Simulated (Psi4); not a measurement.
# BCl2F (dichlorofluoroborane): revPBE/6-311+G(d,p)

What is the vertical singlet–triplet gap of BCl2F (dichlorofluoroborane) at revPBE/6-311+G**? The job is set up through a Python script.

The calculation is run with Psi4 1.11.

1 further run of the same task is left out (set aside as unsound or not needed).

**1. The structure to begin with**

BCl2F: 4 atoms, total charge 0, spin state singlet. As SMILES, `FB(Cl)Cl`. Geometry: relaxed at PBE0-D4/def2-TZVP.

Bond lengths: F1–B2 1.310 Å, B2–Cl3 1.739 Å, B2–Cl4 1.739 Å. Angles: F1–B2–Cl3 119.3°, F1–B2–Cl4 119.3°, Cl3–B2–Cl4 121.5°.

**2. A single-point energy at revPBE/6-311+G(d,p)**

The input, run.py:

```python
import psi4

psi4.set_memory(1600000000)
psi4.set_num_threads(1)
psi4.core.set_output_file('bcl2f.out', False)

mol = psi4.geometry("""
0 1
F      0.21612798    -2.20213565    -1.47623515
B      0.01494773    -0.15233082    -0.10212080
Cl    -2.92820622     0.70634183     1.07982730
Cl     2.69713051     1.64810574     0.49852865
units bohr
symmetry c1
""")

options = {'basis': '6-311+G**', 'puream': True, 'e_convergence': 1e-09, 'd_convergence': 1e-08, 'scf_type': 'pk', 'dft_radial_points': 99, 'dft_spherical_points': 590}
psi4.set_options(options)

e_tot, wfn = psi4.energy("REVPBE", molecule=mol, return_wfn=True)
psi4.oeprop(wfn, "WIBERG_LOWDIN_INDICES", "DIPOLE", "MULLIKEN_CHARGES", title="REVPBE")
print(f'total energy {e_tot:.8f} hartree = {e_tot * 27.211386:.5f} eV')
```

Run with:

```console
$ python run.py
```

bcl2f.out:

```text
[...]
  Running in c1 symmetry.
[...]
  Nuclear repulsion =  181.669072837694472
[...]
  Multiplicity = 1
[...]
  Nalpha       = 24
  Nbeta        = 24
[...]
    Number of basis functions: 104
[...]
   @RKS iter   1: -1044.95948726355141   -5.18986e-02   5.35224e-03 ADIIS/DIIS
[...]
   @RKS iter  11: -1045.08121535590067    6.82121e-13   1.08684e-09 DIIS
[...]
    Orbital Energies [Eh]
    ---------------------
    Doubly Occupied:
       1A   -100.729669     2A   -100.729668     3A    -24.310389
       4A     -9.213255     5A     -9.213230     6A     -7.031411
       7A     -7.031411     8A     -7.025257     9A     -7.025257
      10A     -7.022951    11A     -7.022950    12A     -6.664093
      13A     -1.159668    14A     -0.808865    15A     -0.780341
      16A     -0.530027    17A     -0.457999    18A     -0.453000
      19A     -0.444074    20A     -0.362574    21A     -0.340961
      22A     -0.326270    23A     -0.313002    24A     -0.293512
[...]
  @RKS Final Energy: -1045.08121535590067
   => Energetics <=
    Nuclear Repulsion Energy =            181.6690728376944719
    One-Electron Energy =               -1804.4206378842864069
    Two-Electron Energy =                 648.5181516133113746
    DFT Exchange-Correlation Energy =     -70.8478019226202207
    Empirical Dispersion Energy =           0.0000000000000000
    VV10 Nonlocal Energy =                  0.0000000000000000
    Total Energy =                      -1045.0812153559006674
[...]
 Multipole Moments:
 ------------------------------------------------------------------------------------
     Multipole            Electronic (a.u.)      Nuclear  (a.u.)        Total (a.u.)
 ------------------------------------------------------------------------------------
 L = 1.  Multiply by 2.5417464519 to convert [e a0] to [Debye]
 Dipole X            :          0.0717808           -0.0786930           -0.0069122
 Dipole Y            :         -0.7313970            0.8018151            0.0704181
 Dipole Z            :         -0.4903105            0.5375133            0.0472028
 Magnitude           :                                                    0.0850564
[...]
  Mulliken Charges: (a.u.)
   Center  Symbol    Alpha    Beta     Spin     Total
       1     F     4.41181  4.41181  0.00000  0.17637
       2     B     2.59997  2.59997  0.00000 -0.19993
       3    CL     8.49411  8.49411  0.00000  0.01178
       4    CL     8.49411  8.49411  0.00000  0.01178
   Total alpha = 24.00000, Total beta = 24.00000, Total charge =  0.00000
  Wiberg Bond Indices using Orthogonal Lowdin Orbitals:
[...]
```

Standard output:

```text
total energy -1045.08121536 hartree = -28438.10835 eV
```

Run time: 11 s. Hardware: 1 thread of Intel Xeon 6975P-C (Granite Rapids), shared host; peak memory 0.68 GiB.

**3. The triplet at the same level**

The input, job.py:

```python
import psi4

psi4.set_memory('1600 MB')
psi4.set_num_threads(1)
psi4.core.set_output_file('output.dat', False)

geom = psi4.geometry("""
0 3
F
B 1 1.31022
Cl 2 1.73877 1 119.25945
Cl 2 1.738768 1 119.25911 3 179.99951
symmetry c1
no_reorient
no_com
""")

options = {'basis': '6-311+G**', 'reference': 'uks', 'puream': True, 'e_convergence': 1e-09, 'd_convergence': 1e-08, 'scf_type': 'pk', 'dft_radial_points': 99, 'dft_spherical_points': 590, 'maxiter': 100}
psi4.set_options(options)

e, wfn = psi4.energy('revpbe', return_wfn=True)
psi4.oeprop(wfn, 'WIBERG_LOWDIN_INDICES', 'MULLIKEN_CHARGES', 'LOWDIN_CHARGES')
print('E =', round(e, 9))
for k, v in sorted(psi4.core.scalar_variables().items()):
    print(f'{k:45s} {v:18.10f}')
```

Run with:

```console
$ python job.py
```

output.dat:

```text
[...]
  Running in c1 symmetry.
[...]
  Nuclear repulsion =  181.669089852411787
[...]
  Multiplicity = 3
[...]
  Nalpha       = 25
  Nbeta        = 23
[...]
    Number of basis functions: 104
[...]
   @UKS iter   1: -1044.63932627371105    2.68263e-01   6.51961e-03 ADIIS/DIIS
[...]
   @UKS iter  14: -1044.85366493133802   -1.00044e-11   5.80686e-09 DIIS
[...]
   @S^2 Observed:                2.003852834E+00
[...]
    Orbital Energies [Eh]
    ---------------------
    Alpha Occupied:
       1A   -100.771310     2A   -100.771310     3A    -24.274850
       4A     -9.252076     5A     -9.252051     6A     -7.072036
       7A     -7.072036     8A     -7.066815     9A     -7.066814
      10A     -7.060005    11A     -7.060005    12A     -6.571315
      13A     -1.124728    14A     -0.833734    15A     -0.809383
      16A     -0.507898    17A     -0.455907    18A     -0.452433
      19A     -0.416216    20A     -0.369223    21A     -0.363075
      22A     -0.348249    23A     -0.341947    24A     -0.332243
      25A     -0.069126
    Alpha Virtual:
[...]
  @UKS Final Energy: -1044.85366493133802
   => Energetics <=
    Nuclear Repulsion Energy =            181.6690898524117870
    One-Electron Energy =               -1803.7734132816003694
    Two-Electron Energy =                 648.0803537097463050
    DFT Exchange-Correlation Energy =     -70.8296952118957392
    Empirical Dispersion Energy =           0.0000000000000000
    VV10 Nonlocal Energy =                  0.0000000000000000
    Total Energy =                      -1044.8536649313380167
[...]
 Multipole Moments:
 ------------------------------------------------------------------------------------
     Multipole            Electronic (a.u.)      Nuclear  (a.u.)        Total (a.u.)
 ------------------------------------------------------------------------------------
 L = 1.  Multiply by 2.5417464519 to convert [e a0] to [Debye]
 Dipole X            :          0.0000067            0.0000050            0.0000117
 Dipole Y            :          0.0000011            0.0000013            0.0000024
 Dipole Z            :         -0.3989551            0.9685145            0.5695594
 Magnitude           :                                                    0.5695594
[...]
  Mulliken Charges: (a.u.)
   Center  Symbol    Alpha    Beta     Spin     Total
       1     F     4.47058  4.39080  0.07978  0.13862
       2     B     3.24234  2.28313  0.95921 -0.52547
       3    CL     8.64354  8.16304  0.48050  0.19343
       4    CL     8.64354  8.16303  0.48051  0.19343
   Total alpha = 25.00000, Total beta = 23.00000, Total charge =  0.00000
  Lowdin Charges: (a.u.)
   Center  Symbol    Alpha    Beta     Spin     Total
       1     F     4.58407  4.40842  0.17565  0.00751
       2     B     3.37872  2.59596  0.78276 -0.97468
[...]
```

Standard output:

```text
E = -1044.853664931
CURRENT ENERGY                                  -1044.8536649313
CURRENT REFERENCE ENERGY                        -1044.8536649313
DD SOLVATION ENERGY                                 0.0000000000
DFT FUNCTIONAL TOTAL ENERGY                     -1044.8536649313
DFT TOTAL ENERGY                                -1044.8536649313
DFT VV10 ENERGY                                     0.0000000000
DFT XC ENERGY                                     -70.8296952119
GRID ELECTRONS ALPHA                               24.9999999624
GRID ELECTRONS BETA                                22.9999999625
GRID ELECTRONS TOTAL                               47.9999999249
NUCLEAR REPULSION ENERGY                          181.6690898524
ONE-ELECTRON ENERGY                             -1803.7734132816
PCM POLARIZATION ENERGY                             0.0000000000
PE ENERGY                                           0.0000000000
SCF ITERATION ENERGY                            -1044.8536649313
SCF ITERATIONS                                     14.0000000000
SCF TOTAL ENERGY                                -1044.8536649313
TWO-ELECTRON ENERGY                               648.0803537097
XC GRID RADIAL POINTS                              99.0000000000
XC GRID SPHERICAL POINTS                          590.0000000000
XC GRID TOTAL POINTS                           227164.0000000000
```

Wall time 14 s (1 thread of Intel Xeon 6975P-C (Granite Rapids), shared host); peak memory 0.6 GiB.

**4. What came out**

Level: revPBE/6-311+G**.

| quantity | value |
| --- | --- |
| singlet: total energy | -1045.08122 Eh |
| singlet: dipole moment | 0.22 D |
| singlet: HOMO energy | -7.99 eV |
| singlet: LUMO energy | -1.98 eV |
| singlet: HOMO–LUMO gap | 6.00 eV |
| triplet: total energy | -1044.85366 Eh |
| triplet: dipole moment | 1.45 D |
| triplet: HOMO energy (highest over α and β) | -1.88 eV |
| triplet: ⟨S²⟩ | 2.004 |
| vertical energy of the triplet above the singlet | 6.192 eV |

At this shape the triplet lies 6.19 eV (143 kcal/mol) above the singlet. Mulliken charges (triplet) run from -0.53 on B2 to +0.19 on Cl3; in a basis this large or diffuse they mean little.
